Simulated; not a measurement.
# Li: a closer look at a trial structure, part 2 of 2

The task, for Li: compute bands, density of states and charges, tighten the relaxation, compute its phonons and see how the gap depends on the functional.

DFT PBE, scalar-relativistic, plane waves, PAW. Earlier steps stand in the parts before.

## (6) The same geometry with r2SCAN

Input file input.yaml:

```yaml
crystal:
  lattice:
    - [2.9357633016, 2.89e-08, 0.0]
    - [-1.4678816758, 2.5424455842, 0.0]
    - [0.0, 0.0, 2.7146827]
  atoms:
    - { symbol: Li, position: [0.0, 0.0, 0.0] }
basis:
  ecutwfc: 500
kpoints:
  mp_grid: { grid: [24, 24, 20] }
  band_path:
    path:
      - [[0.0, 0.0, 0.0], [0.5, 0.0, 0.0], [0.33333333, 0.33333333, 0.0], [0.0, 0.0, 0.0], [0.0, 0.0, 0.5], [0.5, 0.0, 0.5], [0.33333333, 0.33333333, 0.5], [0.0, 0.0, 0.5]]
      - [[0.5, 0.0, 0.5], [0.5, 0.0, 0.0]]
      - [[0.33333333, 0.33333333, 0.5], [0.33333333, 0.33333333, 0.0]]
    npoints: 14
hamiltonian:
  xc: r2scan
scf:
  occupations: { method: gaussian, width: 0.1 }
  n_extra_bands: 6
output:
  forces: true
  stress: true
  eigenvalues: true
  populations: true
  dos: { projected: true, de: 0.02, nscf_kmesh: { grid: [29, 29, 24] } }
  bader: true
  write_density: true
  write_potential: true
  elf: true
  volumetric_format: npy
```

Run with:

```console
dft run input.yaml --threads 1 --pin off --max-ram 3072MiB --backend cpu --events-out ev --progress --plain --runs-dir out
```

Output:

```text
Warning: RAYON_NUM_THREADS=1 ignored (pool sized by the plan → 1); use --threads N
scf.n_extra_bands = 6 over 2 filled bands (N_el = 3.0): the run solves 8 bands
Engine: dft, x86_64-unknown-linux-gnu
Pseudopotentials: kind: paw
Pseudopotential: Li, paw, valence charge 3, recommended cutoff 500 eV (meta_gga), Li.paw
Functional definition: r2SCAN
  parameter k0 = 0.174
  parameter k1 = 0.065
  parameter a1 = 4.9479
  exchange = r2scan_x(k0 = k0, k1 = k1, a1 = a1)
  correlation = r2scan_c
Crystal: 1 atoms, lattice volume = 20.262 Å³
Basis set: ecut = 500 eV, 525 PW (Γ), exchange–correlation on 96×96×80 points (64 copies of the dense FFT grid, shifted against one another)
Bands: 8, of which v1, the nominal top of the filled ones, is band 2 counted from 1 (1 counted from 0)
Symmetry: 24 space group operations
Space group: P6/mmm (ITA 191), of the structure as read, at distance tolerance 2.7e-5 Å
k-points: 671 of 11520
Non-local potential: Li, projectors of the file, l = 0: 3, l = 1: 2, l = 2: 1
PAW form: soft (Blöchl's): semilocal exchange-correlation on the pseudo side does not see the compensation charge
PAW one-centre angular grid: Li, 302 points (default); XC on 327 of its mesh's 2665 points in the sphere
Initial density: superposition of atomic densities (neutral atoms: chi_scale 0, normalization atom), corrected by the library's trained network
Initial wavefunctions: pseudopotential atomic-orbital guess
Functional: x = r2scan, c = r2scan; τ floored in thin density (d = 2e-4 eV/Å³)
SCF iter   1: F=—  HF=-205.068258 eV  |F-HF|=—  |Δ(HF+E_count)|=         —  Δρ=2.31e-3  dr2=5.90e-4  dr2_τ=3.73e-4  ethr=1.77e-3  ⟨swp⟩=4.7  Hψ=37966  notcnv=0  defer=376
preconditioner: auto → none  [metal: Δε(μ)=0.005 eV  Ē_g=14.772 eV  σ=0.100 eV  W_gap=0.03  n_scr=0 (ndim 8)  ℏωp=8.2 eV  f_vac=0.000  D(μ)=0.38/eV (n_scr^D=0)]
SCF iter   2: F=—  HF=-205.068003 eV  |F-HF|=—  |Δ(HF+E_count)|=   2.56e-4  Δρ=1.12e-3  dr2=1.51e-4  dr2_τ=6.46e-6  ethr=1.97e-5  ⟨swp⟩=2.0  Hψ=15162  notcnv=0  defer=942
SCF iter   3: F=—  HF=-205.068048 eV  |F-HF|=—  |Δ(HF+E_count)|=   4.50e-5  Δρ=5.59e-5  dr2=8.15e-7  dr2_τ=1.57e-7  ethr=5.05e-6  ⟨swp⟩=2.0  Hψ=5444  notcnv=0  defer=942
SCF iter   4: F=—  HF=-205.068049 eV  |F-HF|=—  |Δ(HF+E_count)|=   1.34e-6  Δρ=1.05e-5  dr2=8.95e-9  dr2_τ=1.11e-9  ethr=2.72e-8  ⟨swp⟩=2.0  Hψ=5452  notcnv=0  defer=942
iter 5 did not close the SCF: its close was put off for the readings that it lacked (scf_convergence_deferred on its scf_iter line)
SCF iter   5: F=-205.068049 eV  HF=-205.068049 eV  |F-HF|=5.47e-10  |Δ(HF+E_count)|=   2.84e-8  Δρ=2.19e-6  dr2=6.94e-10  dr2_τ=9.61e-11  ethr=2.98e-10  ⟨swp⟩=2.0  Hψ=5457  notcnv=0  defer=942
SCF iter   6: F=-205.068049 eV  HF=-205.068049 eV  |F-HF|=8.24e-13  |Δ(HF+E_count)|=  7.36e-10  Δρ=1.08e-7  dr2=1.13e-12  dr2_τ=1.26e-13  ethr=2.31e-11  ⟨swp⟩=7.1  Hψ=25193  notcnv=0
SCF 1 converged in 6 iterations: F = -205.068049 eV  dr2 = 1.13e-12
NSCF: frozen V_eff on 129 k-points
NSCF: frozen V_eff on 1105 k-points
SCF converged after 6 iterations
Free energy (F): -205.068049 eV
Harris-Foulkes:  -205.068049 eV  (|F-HF|=8.24e-13)
Internal energy: -205.066157 eV  (E = F + TS)
E sigma→0 (E₀):  -205.067103 eV
Entropy (-TS):   -0.001892 eV (-1.892 meV/atom)
Fermi energy:    1.015220 eV
--- Per-component energies (eV) ---
  E_band       = -94.777551
  E_kinetic    = 21.241929
  E_local      = -133.114060  (includes V_loc(G=0)·N_el)
  E_nonlocal   = -33.312392
  E_hartree    = 39.581944
  E_xc         = -9.647594
  E_vxc        = -13.736619  (∫ρ·V_xc dr)
  E_paw        = -21.821667  (= ΣΔE_a)
  E_vpaw       = -15.843671  (= ΣTr[D̂ρ^β])
  E_aug_tail   = -0.000105  (compensation charges beyond the density's cutoff)
  E_vtau       = 0.823476  (kinetic-family band-sum trace: ∫τ·v_τ [+ j·A + Jᵃ·Aᵃ] dr)
  E_ewald      = -67.994211
  E_smearing   = -0.001892  (= −TS)
  E_closure    = 0.000000  (closes the sum)
  Σ components = -205.068049   (vs F -205.068049, Δ=0.00e0)
--- Forces (eV/Å), atoms counted from 1 ---
  atom   1  Li     0.00000000     0.00000000     0.00000000
  max |Σ_I F_I| component: 6.42e-35 eV/Å
--- Stress (GPa, compression-positive) ---
        0.490238       0.000000       0.000000
       -0.000000       0.490238       0.000000
        0.000000       0.000000       0.447902
  P = ⅓ Tr σ = 0.4761 GPa (4.761 kbar)
--- Band table (eV; the first three rows and the last of 671) ---
  k-point 0: bands = ["-47.1851", "-2.8333", "14.5027", "16.0106", "16.0106", "16.9499", "19.9684", "19.9684"]
  k-point 1: bands = ["-47.1845", "-2.7913", "13.5559", "16.0568", "16.0568", "17.9932", "20.0223", "20.0223"]
  k-point 2: bands = ["-47.1829", "-2.6654", "12.0239", "16.1946", "16.1946", "19.8123", "20.1836", "20.1836"]
  k-point 670: bands = ["-47.1408", "6.7765", "7.2080", "7.2080", "9.7866", "9.7866", "15.8431", "29.0559"]
--- Löwdin populations: 1 site ---
  site symbol       q [e]
     0     Li      2.8708
  spilling = 0.043059 (of n_electrons = 3.000000)
--- Bader charges: 1 site ---
  site symbol  charge [e]  shift [e] shared [e]
     0     Li      0.8216     0.0003     0.0000
  maxima off the nuclei: 2, with 0.8216 electrons
  on the straight line to a nucleus their density falls by 5.6e-2 of itself; PAW files or a low cutoff
  can make one that falls by little (a run on other files and one at a higher cutoff tell): if they did, read the shared
  charge, to which what the maxima have on the atom's side is counted
  estimated error of the sums over rays = 6.4e-4 e
```

It took 1.7 min on 1 thread of Intel Xeon 6975P-C (Granite Rapids), shared host; peak memory 0.5 GiB.

Site by site:

| atom | Löwdin electrons |
| --- | --- |
| Li1 | 2.87 |

From bands.tsv, the levels nearest the Fermi level at the path's corners, in eV from the Fermi level:

```tsv
point	band 2	band 3	band 4
Γ	-3.85	13.49	14.99
M	-0.14	2.99	10.62
K	1.91	1.91	6.08
Γ	-3.85	13.49	14.99
A	-0.66	2.21	17.98
L	4.17	4.49	6.69
H	5.76	6.19	6.19
A	-0.66	2.21	17.98
L	4.17	4.49	6.69
M	-0.14	2.99	10.62
H	5.76	6.19	6.19
K	1.91	1.91	6.08
```

Counts of states by energy window (eV from the Fermi level), total and by projection:

```csv
from,to,total,Li 2s
-8,-7,0.00,0.00
-7,-6,0.00,0.00
-6,-5,0.00,0.00
-5,-4,0.00,0.00
-4,-3,0.10,0.09
-3,-2,0.21,0.20
-2,-1,0.29,0.27
-1,0,0.39,0.28
0,1,0.38,0.19
1,2,0.27,0.10
2,3,0.25,0.09
3,4,0.50,0.21
4,5,0.61,0.12
5,6,0.43,0.03
```

Below -8 eV lie 2 or so more states.

Density in a lattice plane of the grid's cell (edges 2.94 and 2.71 Å, at 0.000 of the third edge), which holds Li.

Ten even steps from '0' (0.05 e/Å³) to '9' (9.50 e/Å³):
```
764210000000000000001246
432100000000000000000123
111000000000000000000011
000000000000000000000000
000000000000000000000000
000000000000000000000000
000000000000000000000000
000000000000000000000000
000000000000000000000000
000000000000000000000000
000000000000000000000000
000000000000000000000000
000000000000000000000000
000000000000000000000000
111000000000000000000011
432100000000000000000123
764210000000000000001246
986310000000000000001368
```
Columns run along the first of these edges and rows up along the second, over one cell in 24 and 18 even steps from the bottom left corner. Atoms in the plane (fractional): Li at (0.00, 0.00).

ELF in the same plane.

Values, 12 rows by 12 columns:
```
0.96 0.93 0.46 0.04 0.07 0.37 0.50 0.37 0.07 0.04 0.46 0.93
0.71 0.54 0.14 0.03 0.16 0.46 0.55 0.46 0.16 0.03 0.14 0.54
0.15 0.07 0.03 0.10 0.35 0.56 0.61 0.56 0.35 0.10 0.03 0.07
0.04 0.05 0.12 0.30 0.53 0.63 0.66 0.63 0.53 0.30 0.12 0.05
0.18 0.23 0.36 0.51 0.62 0.67 0.68 0.67 0.62 0.51 0.36 0.23
0.37 0.40 0.48 0.58 0.65 0.68 0.70 0.68 0.65 0.58 0.48 0.40
0.18 0.23 0.36 0.51 0.62 0.67 0.68 0.67 0.62 0.51 0.36 0.23
0.04 0.05 0.12 0.30 0.53 0.63 0.66 0.63 0.53 0.30 0.12 0.05
0.15 0.07 0.03 0.10 0.35 0.56 0.61 0.56 0.35 0.10 0.03 0.07
0.71 0.54 0.14 0.03 0.16 0.46 0.55 0.46 0.16 0.03 0.14 0.54
0.96 0.93 0.46 0.04 0.07 0.37 0.50 0.37 0.07 0.04 0.46 0.93
1.00 0.97 0.61 0.07 0.06 0.33 0.48 0.33 0.06 0.07 0.61 0.97
```
Columns run along the first of these edges and rows up along the second, over one cell in 12 and 12 even steps from the bottom left corner. Atoms in the plane (fractional): Li at (0.00, 0.00).

Both are smooth fields of the valence electrons: close to the nuclei they are not physical.

Outside the cores ELF peaks at 0.71 between the atoms, 2.2 Å from Li.

## (7) A further run, with the input changed

Input file input.yaml:

```yaml
crystal:
  lattice:
    - [2.9357633016, 2.89e-08, 0.0]
    - [-1.4678816758, 2.5424455842, 0.0]
    - [0.0, 0.0, 2.7146827]
  atoms:
    - { symbol: Li, position: [0.0, 0.0, 0.0] }
basis:
  ecutwfc: 500
kpoints:
  mp_grid: { grid: [24, 24, 20] }
hamiltonian:
  xc: r2scan
  pseudopotentials: { kind: nc }
scf:
  occupations: { method: gaussian, width: 0.1 }
  max_iter: 100
output:
  forces: true
  eigenvalues: true
  stress: true
magnetization:
  spin_polarized: true
  spin_orbit: true
```

Run with:

```console
dft run input.yaml --threads 1 --pin off --max-ram 3072MiB --backend cpu --events-out ev --progress --plain --runs-dir out
```

Output:

```text
Error: 2 input errors — fix all and re-run
  1. inconsistent input (magnetization.spin_orbit, magnetization.noncollinear): true requires noncollinear: true — spin–orbit coupling acts on 2-spinor wavefunctions; set both flags
  2. inconsistent input (magnetization.spin_orbit, hamiltonian.pseudopotentials.kind): true requires a fully-relativistic hamiltonian.pseudopotentials.kind (nc_fr or paw_fr), or kind: all_electron without datasets and paw, which then solves Dirac's equation on LAPW. paw_fr resolves this project's PAW files (source: dft) by j as it reads them
```

Wall time 0.02 s (1 thread of Intel Xeon 6975P-C (Granite Rapids), shared host); peak memory 0.042 GiB.

## (8) Why it ended so

The run ended at the input check. The line that matters: «2 input errors — fix all and re-run 1. inconsistent input (magnetization.spin_orbit, magnetization.noncollinear): true requires noncollinear: true — spin–orbit coupling acts on 2-spinor wavefunctions; set both flags»

The suspect setting: magnetization.spin_orbit is true. Spin-orbit coupling was asked of a set-up that can't carry it.

What to do: delete magnetization.spin_orbit (the default then holds).

## (9) The levels side by side

| level | gap (eV) | pressure (GPa) | CPU time | against the first |
| --- | --- | --- | --- | --- |
| PBE | 0.00 | 0.0 | 45 s | × 1 |
| r2SCAN | 0.00 | 0.5 | 1.7 min | × 2.3 |

All at the geometry relaxed with the first.

## (10) What came out

The summary covers parts 1 to 2.

```
                          quantity                                   value
                               gap                            none (metal)
         states at the Fermi level                    0.48 per eV per cell
   highest frequency on the q mesh                                386 cm⁻¹
         lowest mode on the q mesh  140i cm⁻¹ at q = (0.333, 0.333, 0.000)
                      gap (r2SCAN)                            none (metal)
states at the Fermi level (r2SCAN)                    0.44 per eV per cell
```

It comes out metallic. The structure is dynamically unstable: at q = (0.33, 0.33, 0.00) a mode is imaginary, 140i cm⁻¹, so a larger cell with that distortion lies lower. The q mesh is coarse, so values between its points are rough. All levels find a metal. r2SCAN cost 2.3 times the CPU time of PBE on a shared host. In a metal such response values depend on mesh and smearing, which were not converged here.
